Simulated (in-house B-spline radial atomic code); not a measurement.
# Og⁹⁺: binding energies from hole states

Aim: the cost of two holes at once in Og⁹⁺, against the sum of the two single holes.

The numbers are computed with in-house B-spline radial atomic code version 1 (Dirac-Hartree-Fock, average of configuration, Fermi nucleus, basis-set limit), except any that are marked as measured or tabulated.

## (1) The atom as given

* element: oganesson (Z = 118)
* charge: +9
* electrons: 109
* configuration: [Rn] 5f14 6d7 7s2
* Hamiltonian: Dirac-Coulomb
* nucleus: Fermi, rms radius 6.135 fm

The outer shells:

[Rn] 5f14 6d7 7s2
```
[Rn] core
5f [↑↓][↑↓][↑↓][↑↓][↑↓][↑↓][↑↓]
6d [↑↓][↑↓][↑ ][↑ ][↑ ]
7s [↑↓]
```

The boxes draw the filling by Hund's rule, which heavy ions in jj coupling don't follow; these runs average over all states of the configuration.

The configuration is taken from the isoelectronic series, and need not be the lowest at this charge.

The run's settings:

```ini
Z = 118
electrons = 109.0
configuration = [Rn] 5f14 6d7 7s2
hamiltonian = dirac
method = hf
spin_polarised = False
nucleus = fermi
rms_radius = 6.1351936736526005
mass_number = 295
atomic_mass = 295.216178
speed_of_light = 137.035999084
```

The reference is known from an earlier run: -54785.470668 hartree in all. Up to eight levels, counted from the top:

```tsv
orbital	occupation	energy (eV)	<r> (bohr)
6s1/2	2	-366.25	0.8050
6p1/2	2	-312.83	0.8427
5f5/2	6	-300.99	0.6030
5f7/2	8	-290.91	0.6164
6p3/2	4	-232.02	1.032
6d3/2	2.8	-163.51	1.175
6d5/2	4.2	-155.65	1.232
7s1/2	2	-137.28	1.581
```

Single holes known from earlier runs (ΔSCF): 3p1/2 12371.2 eV, 3p3/2 8749.56 eV, 4s 3940.04 eV, 4f5/2 1460.57 eV, 5s 1200.93 eV, 5p1/2 1072.82 eV, 5f7/2 285.94 eV, 6s 363.76 eV, 6p1/2 310.51 eV.

## (2) The 3p3/2 and 6p1/2 holes

In configurations, a minus sign after the shell means j = l − 1/2 and a plus sign j = l + 1/2; the count of electrons follows.

The settings differ from step 1 so:

```diff
@@ -1,4 +1,4 @@
 Z = 118
-electrons = 109.0
-configuration = [Rn] 5f14 6d7 7s2
+electrons = 107.0
+configuration = 1s2 2s2 2p6 3s2 3p-2 3p+3 3d10 4s2 4p6 4d10 4f14 5s2 5p6 5d10 5f14 6s2 6p-1 6p+4 6d7 7s2
 hamiltonian = dirac
```

Results of the run (chosen fields of its result record, rounded):

```text
{
  "status": "converged",
  "scf [iteration, energy, orbital gradient]": [
    [1, -54392.547502, 5.06],
    [2, -54439.4804085, 0.996],
    [3, -54450.6746275, 0.241],
    [4, -54451.4154521, 0.104],
    [5, -54451.4810599, 0.0262],
    [6, -54451.489172, 0.0104],
    [7, -54451.4905025, 0.000436],
    [8, -54451.4905039, 4.58e-05],
    [9, -54451.4905039, 1.59e-06],
    [10, -54451.4905039, 1.48e-07]
  ],
  "energy [hartree]": {"total": -54451.4905039, "kinetic": 83247.0453961, "nuclear": -155120.939223, "coulomb": 18148.7701005, "exact_exchange": -726.366777493},
  "breit [hartree]": {"gaunt": 108.5534, "retardation": -10.64641, "frequency_dependence": -3.034988},
  "qed [hartree]": {"uehling": -46.86998, "wichmann_kroll": 3.02653},
  "recoil [hartree]": 0.0443741,
  "orbitals [hartree, bohr; first row names the columns]": [
    ["name", "occ", "eps", "<r>"],
    ["1s1/2", 2.0, -8199.2009, 0.0088232],
    ["2s1/2", 2.0, -1731.3947, 0.036107],
    ["2p1/2", 2.0, -1694.8357, 0.027419],
    ["2p3/2", 4.0, -1150.7916, 0.04197],
    ["3s1/2", 2.0, -481.46239, 0.096578],
    ["3p1/2", 2.0, -462.69309, 0.088612],
    ["3p3/2", 3.0, -328.75563, 0.11467],
    ["3d3/2", 4.0, -297.46084, 0.0972],
    ["3d5/2", 6.0, -276.06955, 0.10393],
    ["4s1/2", 2.0, -149.6902, 0.20703],
    ["4p1/2", 2.0, -139.84527, 0.20175],
    ["4p3/2", 4.0, -100.2622, 0.24674],
    ["4d3/2", 4.0, -84.690114, 0.2375],
    ["4d5/2", 6.0, -78.646691, 0.24914],
    ["4f5/2", 6.0, -58.307114, 0.22716],
    ["4f7/2", 8.0, -56.449411, 0.23263],
    ["5s1/2", 2.0, -47.214259, 0.4065],
    ["5p1/2", 2.0, -42.486557, 0.41072],
    ["5p3/2", 4.0, -30.702823, 0.49396],
    ["5d3/2", 4.0, -23.658967, 0.51394],
    ["5d5/2", 6.0, -22.025493, 0.5378],
    ["5f5/2", 6.0, -13.338909, 0.58538],
    ["5f7/2", 8.0, -12.950552, 0.59884],
    ["6s1/2", 2.0, -15.323059, 0.79009],
    ["6p1/2", 1.0, -13.446303, 0.82291],
    ["6p3/2", 4.0, -10.228244, 1.0004],
    ["6d3/2", 2.8, -7.5567932, 1.1229],
    ["6d5/2", 4.2, -7.2735967, 1.1689],
    ["7s1/2", 2.0, -6.3340699, 1.4992]
  ],
  "sum_r [bohr^k]": {"-1": 1316.158, "1": 44.16495, "2": 34.7631},
  "energy_minus_base [hartree]": 333.980164
}
```

It took 1.4 s on 1 thread, shared host.

energy_minus_base is the energy less that of the reference run.

## (3) The 4f5/2 and 5p1/2 holes

The run's settings:

```ini
Z = 118
electrons = 107.0
configuration = 1s2 2s2 2p6 3s2 3p6 3d10 4s2 4p6 4d10 4f-5 4f+8 5s2 5p-1 5p+4 5d10 5f14 6s2 6p6 6d7 7s2
hamiltonian = dirac
method = hf
spin_polarised = False
nucleus = fermi
rms_radius = 6.1351936736526005
mass_number = 295
atomic_mass = 295.216178
speed_of_light = 137.035999084
```

From the record:

```text
{
  "status": "converged",
  "scf [iteration, energy, orbital gradient]": [
    [1, -54625.2378937, 5.23],
    [2, -54677.7736294, 1.25],
    [3, -54689.8180558, 0.331],
    [4, -54690.6477983, 0.0885],
    [5, -54690.7220674, 0.0336],
    [6, -54690.7313756, 0.0124],
    [7, -54690.7327618, 0.00045],
    [8, -54690.7327633, 4.82e-05],
    [9, -54690.7327633, 1.28e-06],
    [10, -54690.7327633, 1.43e-07]
  ],
  "energy [hartree]": {"total": -54690.7327633, "kinetic": 83484.0110849, "nuclear": -155639.084567, "coulomb": 18197.441276, "exact_exchange": -733.100557309},
  "breit [hartree]": {"gaunt": 109.6209, "retardation": -10.84062, "frequency_dependence": -3.207073},
  "qed [hartree]": {"uehling": -46.83192, "wichmann_kroll": 3.024352},
  "recoil [hartree]": 0.04447976,
  "orbitals [hartree, bohr; first row names the columns]": [
    ["name", "occ", "eps", "<r>"],
    ["1s1/2", 2.0, -8194.8063, 0.0088237],
    ["2s1/2", 2.0, -1728.1645, 0.03612],
    ["2p1/2", 2.0, -1691.0589, 0.027434],
    ["2p3/2", 4.0, -1147.9165, 0.041967],
    ["3s1/2", 2.0, -480.48181, 0.096736],
    ["3p1/2", 2.0, -460.94701, 0.088782],
    ["3p3/2", 4.0, -327.58951, 0.11459],
    ["3d3/2", 4.0, -295.82399, 0.097448],
    ["3d5/2", 6.0, -274.97788, 0.10425],
    ["4s1/2", 2.0, -149.72864, 0.20748],
    ["4p1/2", 2.0, -139.65012, 0.20251],
    ["4p3/2", 4.0, -100.54602, 0.2475],
    ["4d3/2", 4.0, -84.651156, 0.23828],
    ["4d5/2", 6.0, -78.878561, 0.24987],
    ["4f5/2", 5.0, -58.41511, 0.22979],
    ["4f7/2", 8.0, -56.72886, 0.23363],
    ["5s1/2", 2.0, -47.408641, 0.4064],
    ["5p1/2", 1.0, -42.916226, 0.41155],
    ["5p3/2", 4.0, -30.98669, 0.49322],
    ["5d3/2", 4.0, -23.805888, 0.51452],
    ["5d5/2", 6.0, -22.28847, 0.53606],
    ["5f5/2", 6.0, -13.533561, 0.58207],
    ["5f7/2", 8.0, -13.200474, 0.59393],
    ["6s1/2", 2.0, -15.539928, 0.78639],
    ["6p1/2", 2.0, -13.492815, 0.81931],
    ["6p3/2", 4.0, -10.312375, 0.9944],
    ["6d3/2", 2.8, -7.6362578, 1.1133],
    ["6d5/2", 4.2, -7.3123741, 1.1626],
    ["7s1/2", 2.0, -6.3576513, 1.4942]
  ],
  "sum_r [bohr^k]": {"-1": 1320.548, "1": 44.33082, "2": 34.97616},
  "energy_minus_base [hartree]": 94.7379043
}
```

Wall time 1.3 s (1 thread, shared host).

## (4) The 3p1/2 and 3p1/2 holes

The run's settings:

```ini
Z = 118
electrons = 107.0
configuration = 1s2 2s2 2p6 3s2 3p+4 3d10 4s2 4p6 4d10 4f14 5s2 5p6 5d10 5f14 6s2 6p6 6d7 7s2
hamiltonian = dirac
method = hf
spin_polarised = False
nucleus = fermi
rms_radius = 6.1351936736526005
mass_number = 295
atomic_mass = 295.216178
speed_of_light = 137.035999084
```

From the record:

```text
{
  "status": "converged",
  "scf [iteration, energy, orbital gradient]": [
    [1, -53802.6956059, 4.86],
    [2, -53852.1910157, 1.2],
    [3, -53868.3495278, 0.285],
    [4, -53869.3229526, 0.0844],
    [5, -53869.3912443, 0.0318],
    [6, -53869.4029992, 0.0106],
    [7, -53869.4043967, 0.000503],
    [8, -53869.4043985, 4.82e-05],
    [9, -53869.4043985, 1.23e-06],
    [10, -53869.4043985, 1.46e-07]
  ],
  "energy [hartree]": {"total": -53869.4043985, "kinetic": 81581.5929026, "nuclear": -152596.379557, "coulomb": 17860.0538933, "exact_exchange": -714.671637767},
  "breit [hartree]": {"gaunt": 104.8443, "retardation": -10.4224, "frequency_dependence": -3.391668},
  "qed [hartree]": {"uehling": -46.25409, "wichmann_kroll": 2.978803},
  "recoil [hartree]": 0.04721352,
  "orbitals [hartree, bohr; first row names the columns]": [
    ["name", "occ", "eps", "<r>"],
    ["1s1/2", 2.0, -8215.7295, 0.0088195],
    ["2s1/2", 2.0, -1741.8554, 0.036057],
    ["2p1/2", 2.0, -1704.6211, 0.027415],
    ["2p3/2", 4.0, -1160.6808, 0.041868],
    ["3s1/2", 2.0, -486.7457, 0.096296],
    ["3p3/2", 4.0, -333.61995, 0.11377],
    ["3d3/2", 4.0, -302.05561, 0.096645],
    ["3d5/2", 6.0, -281.93043, 0.10325],
    ["4s1/2", 2.0, -152.10321, 0.20573],
    ["4p1/2", 2.0, -141.99891, 0.20043],
    ["4p3/2", 4.0, -102.22278, 0.24505],
    ["4d3/2", 4.0, -86.66019, 0.23517],
    ["4d5/2", 6.0, -80.560882, 0.24658],
    ["4f5/2", 6.0, -60.178076, 0.22417],
    ["4f7/2", 8.0, -58.389726, 0.22919],
    ["5s1/2", 2.0, -48.046366, 0.40309],
    ["5p1/2", 2.0, -43.260669, 0.40669],
    ["5p3/2", 4.0, -31.29459, 0.48898],
    ["5d3/2", 4.0, -24.215794, 0.50793],
    ["5d5/2", 6.0, -22.529462, 0.53061],
    ["5f5/2", 6.0, -13.728874, 0.57496],
    ["5f7/2", 8.0, -13.332626, 0.58677],
    ["6s1/2", 2.0, -15.606587, 0.7827],
    ["6p1/2", 2.0, -13.567364, 0.81604],
    ["6p3/2", 4.0, -10.360117, 0.9895],
    ["6d3/2", 2.8, -7.6919142, 1.1052],
    ["6d5/2", 4.2, -7.352142, 1.1556],
    ["7s1/2", 2.0, -6.3758851, 1.4895]
  ],
  "sum_r [bohr^k]": {"-1": 1294.747, "1": 44.3744, "2": 34.66364},
  "energy_minus_base [hartree]": 916.066269
}
```

Wall time 1.3 s (1 thread, shared host).

## (5) The 5s and 6s holes

The run's settings:

```ini
Z = 118
electrons = 107.0
configuration = 1s2 2s2 2p6 3s2 3p6 3d10 4s2 4p6 4d10 4f14 5s1 5p6 5d10 5f14 6s1 6p6 6d7 7s2
hamiltonian = dirac
method = hf
spin_polarised = False
nucleus = fermi
rms_radius = 6.1351936736526005
mass_number = 295
atomic_mass = 295.216178
speed_of_light = 137.035999084
```

From the record:

```text
{
  "status": "converged",
  "scf [iteration, energy, orbital gradient]": [
    [1, -54668.1406056, 5.15],
    [2, -54717.6087569, 1.84],
    [3, -54726.2671507, 0.284],
    [4, -54726.9330068, 0.111],
    [5, -54727.0012628, 0.08],
    [6, -54727.008485, 0.0167],
    [7, -54727.0093957, 0.0146],
    [8, -54727.0094964, 0.00225],
    [9, -54727.0094956, 0.00055],
    [10, -54727.0094957, 0.000146],
    [11, -54727.0094957, 2.05e-05],
    [12, -54727.0094957, 4.22e-06],
    [13, -54727.0094957, 5.28e-07]
  ],
  "energy [hartree]": {"total": -54727.0094957, "kinetic": 83497.2181, "nuclear": -155791.552139, "coulomb": 18303.8434239, "exact_exchange": -736.518880233},
  "breit [hartree]": {"gaunt": 109.6949, "retardation": -10.83653, "frequency_dependence": -3.198255},
  "qed [hartree]": {"uehling": -46.75548, "wichmann_kroll": 3.020517},
  "recoil [hartree]": 0.04424766,
  "orbitals [hartree, bohr; first row names the columns]": [
    ["name", "occ", "eps", "<r>"],
    ["1s1/2", 2.0, -8193.1016, 0.0088237],
    ["2s1/2", 2.0, -1726.3745, 0.03612],
    ["2p1/2", 2.0, -1689.3968, 0.027432],
    ["2p3/2", 4.0, -1146.1436, 0.041965],
    ["3s1/2", 2.0, -478.60256, 0.096762],
    ["3p1/2", 2.0, -459.19683, 0.088785],
    ["3p3/2", 4.0, -325.7675, 0.11462],
    ["3d3/2", 4.0, -294.11171, 0.097505],
    ["3d5/2", 6.0, -273.12804, 0.10428],
    ["4s1/2", 2.0, -148.23897, 0.20811],
    ["4p1/2", 2.0, -138.35188, 0.20272],
    ["4p3/2", 4.0, -99.294569, 0.24816],
    ["4d3/2", 4.0, -83.567622, 0.23919],
    ["4d5/2", 6.0, -77.637854, 0.25086],
    ["4f5/2", 6.0, -57.111719, 0.22972],
    ["4f7/2", 8.0, -55.357857, 0.2351],
    ["5s1/2", 1.0, -44.062425, 0.38967],
    ["5p1/2", 2.0, -42.045544, 0.41265],
    ["5p3/2", 4.0, -30.432088, 0.49682],
    ["5d3/2", 4.0, -23.495694, 0.518],
    ["5d5/2", 6.0, -21.871548, 0.54114],
    ["5f5/2", 6.0, -13.256815, 0.59092],
    ["5f7/2", 8.0, -12.869454, 0.60342],
    ["6s1/2", 1.0, -18.397113, 0.81732],
    ["6p1/2", 2.0, -13.291026, 0.82698],
    ["6p3/2", 4.0, -10.161996, 1.0052],
    ["6d3/2", 2.8, -7.5762375, 1.1228],
    ["6d5/2", 4.2, -7.2470021, 1.1736],
    ["7s1/2", 2.0, -6.3108312, 1.4988]
  ],
  "sum_r [bohr^k]": {"-1": 1321.837, "1": 44.14955, "2": 34.98279},
  "energy_minus_base [hartree]": 58.461172
}
```

Run time: 1.6 s. Hardware: 1 thread, shared host.

## (6) The 4s and 5f7/2 holes

The run's settings:

```ini
Z = 118
electrons = 107.0
configuration = 1s2 2s2 2p6 3s2 3p6 3d10 4s1 4p6 4d10 4f14 5s2 5p6 5d10 5f-6 5f+7 6s2 6p6 6d7 7s2
hamiltonian = dirac
method = hf
spin_polarised = False
nucleus = fermi
rms_radius = 6.1351936736526005
mass_number = 295
atomic_mass = 295.216178
speed_of_light = 137.035999084
```

From the record:

```text
{
  "status": "converged",
  "scf [iteration, energy, orbital gradient]": [
    [1, -54568.6435091, 5.12],
    [2, -54617.8447505, 0.961],
    [3, -54628.091515, 0.252],
    [4, -54628.8184857, 0.0807],
    [5, -54628.8874347, 0.0263],
    [6, -54628.8954704, 0.0123],
    [7, -54628.8966725, 0.000398],
    [8, -54628.8966737, 4e-05],
    [9, -54628.8966737, 9.92e-07]
  ],
  "energy [hartree]": {"total": -54628.8966737, "kinetic": 83306.3004721, "nuclear": -155414.58819, "coulomb": 18210.3497485, "exact_exchange": -730.95870424},
  "breit [hartree]": {"gaunt": 109.4205, "retardation": -10.80051, "frequency_dependence": -3.205168},
  "qed [hartree]": {"uehling": -46.61245, "wichmann_kroll": 3.012389},
  "recoil [hartree]": 0.04411073,
  "orbitals [hartree, bohr; first row names the columns]": [
    ["name", "occ", "eps", "<r>"],
    ["1s1/2", 2.0, -8195.4361, 0.0088236],
    ["2s1/2", 2.0, -1728.2966, 0.03612],
    ["2p1/2", 2.0, -1691.475, 0.027429],
    ["2p3/2", 4.0, -1148.08, 0.04196],
    ["3s1/2", 2.0, -480.16659, 0.09679],
    ["3p1/2", 2.0, -460.9033, 0.088756],
    ["3p3/2", 4.0, -327.33925, 0.11453],
    ["3d3/2", 4.0, -295.79295, 0.097443],
    ["3d5/2", 6.0, -274.76076, 0.1042],
    ["4s1/2", 1.0, -149.59838, 0.20804],
    ["4p1/2", 2.0, -139.20381, 0.20229],
    ["4p3/2", 4.0, -99.984125, 0.24781],
    ["4d3/2", 4.0, -84.475016, 0.2384],
    ["4d5/2", 6.0, -78.490601, 0.24999],
    ["4f5/2", 6.0, -58.158216, 0.2284],
    ["4f7/2", 8.0, -56.357259, 0.234],
    ["5s1/2", 2.0, -47.299383, 0.40655],
    ["5p1/2", 2.0, -42.649313, 0.4106],
    ["5p3/2", 4.0, -30.809303, 0.49409],
    ["5d3/2", 4.0, -23.80675, 0.51461],
    ["5d5/2", 6.0, -22.085681, 0.53765],
    ["5f5/2", 6.0, -13.479561, 0.5848],
    ["5f7/2", 7.0, -13.064712, 0.59703],
    ["6s1/2", 2.0, -15.479328, 0.78853],
    ["6p1/2", 2.0, -13.483262, 0.82154],
    ["6p3/2", 4.0, -10.281331, 0.99705],
    ["6d3/2", 2.8, -7.6337257, 1.1145],
    ["6d5/2", 4.2, -7.2909728, 1.166],
    ["7s1/2", 2.0, -6.3453276, 1.4969]
  ],
  "sum_r [bohr^k]": {"-1": 1318.637, "1": 44.25948, "2": 34.93332},
  "energy_minus_base [hartree]": 156.573994
}
```

It took 1.3 s on 1 thread, shared host.

## (7) Results

| two holes | ΔSCF (eV) | less the two single holes (eV) |
| --- | --- | --- |
| 3p3/2 and 6p1/2 | 9088.06 | 27.99 |
| 4f5/2 and 5p1/2 | 2577.95 | 44.56 |
| 3p1/2 and 3p1/2 | 24927.4 | 185.11 |
| 5s and 6s | 1590.81 | 26.12 |
| 4s and 5f7/2 | 4260.60 | 34.62 |

What this shows: Two holes cost more than the sum of each, because the second electron leaves a more charged ion. The excess runs from 26.1 eV (5s and 6s) to 185.1 eV (3p1/2 and 3p1/2); it tends to be largest where both holes are compact. Two partly filled shells share a symmetry and can mix in the average, which may lower the energy, in these hole states: 5s and 6s. Values are for the free ion, measured from the vacuum level.
